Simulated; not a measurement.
# Sr2CuO3: the cost of one run

Computed with an electronic-structure code (DFT PBEsol, scalar-relativistic, plane waves, PAW, and further levels as typed in the inputs, unless a step's input says otherwise).

### 1 The system as given

Symmetry: Immm, No. 71, orthorhombic system. Conventional cell: a = 3.499 Å, b = 3.914 Å, c = 12.709 Å, α = 90.00°, β = 90.00°, γ = 90.00°. Sr (site symmetry mm2) is surrounded by 7 O at 2.52 to 2.63 Å. Around Cu (site symmetry mmm) lie 4 O at 1.96 Å. Around O (site symmetry mm2) lie 1 Cu at 1.96 Å and 5 Sr at 2.52 to 2.63 Å. O (site symmetry mmm) is surrounded by 2 Cu at 1.96 Å and 4 Sr at 2.57 Å.

Coordinates:

```xyz
12
Lattice="3.4990 0.0000 0.0000 0.0000 7.8280 0.0000 1.7495 1.9570 6.3545" Properties=species:S:1:pos:R:3 pbc="T T T"
Sr    1.7495    3.9140    1.8758
Sr    1.7495    7.8280    1.8758
Sr    3.4990    1.9570    4.4787
Sr    3.4990    5.8710    4.4787
Cu    0.0000    1.9570    0.0000
Cu    0.0000    5.8710    0.0000
O     1.7495    3.9140    4.3973
O     1.7495    7.8280    4.3973
O     3.4990    1.9570    1.9572
O     3.4990    5.8710    1.9572
O     0.0000    0.0000    0.0000
O     0.0000    3.9140    0.0000
```

The structure rests on an entry of the Crystallography Open Database; cell or positions may have been set otherwise for this series.

### 2 Relaxing cell and atoms: Sr2CuO3, moments +−

input.yaml

```yaml
crystal:
  lattice:
    - [3.499, 0.0, 0.0]
    - [0.0, 7.828, 0.0]
    - [1.7495, 1.957, 6.3545]
  atoms:
    - { symbol: Sr, position: [0.3524, 0.4262, 0.2952] }
    - { symbol: Sr, position: [0.3524, 0.9262, 0.2952] }
    - { symbol: Sr, position: [0.6476, 0.0738, 0.7048] }
    - { symbol: Sr, position: [0.6476, 0.5738, 0.7048] }
    - { symbol: Cu, position: [0.0, 0.25, 0.0], spin: 1.0 }
    - { symbol: Cu, position: [0.0, 0.75, 0.0], spin: -1.0 }
    - { symbol: O, position: [0.154, 0.327, 0.692] }
    - { symbol: O, position: [0.154, 0.827, 0.692] }
    - { symbol: O, position: [0.846, 0.173, 0.308] }
    - { symbol: O, position: [0.846, 0.673, 0.308] }
    - { symbol: O, position: [0.0, 0.0, 0.0] }
    - { symbol: O, position: [0.0, 0.5, 0.0] }
magnetization:
  spin_polarized: true
scf:
  occupations: { method: gaussian, width: 0.02 }
output:
  forces: true
  stress: true
  populations: true
  write_density: true
  write_potential: true
  elf: true
  volumetric_format: npy
hamiltonian:
  xc: pbesol
relax:
  f_tol: 0.01
  cell: { stress_tol: 0.05 }
kpoints:
  mp_grid: { grid: [8, 4, 4] }
```

Run with:

```
$ dft run input.yaml --threads 8 --pin off --max-ram 16384MiB --backend cpu --events-out ev --progress --plain --runs-dir out
```

**Question.** How long does this run take on 8 threads of Arm Neoverse V1, shared host, and how much memory does it need?

About 1.7 min, with a peak of 1.5 GiB.
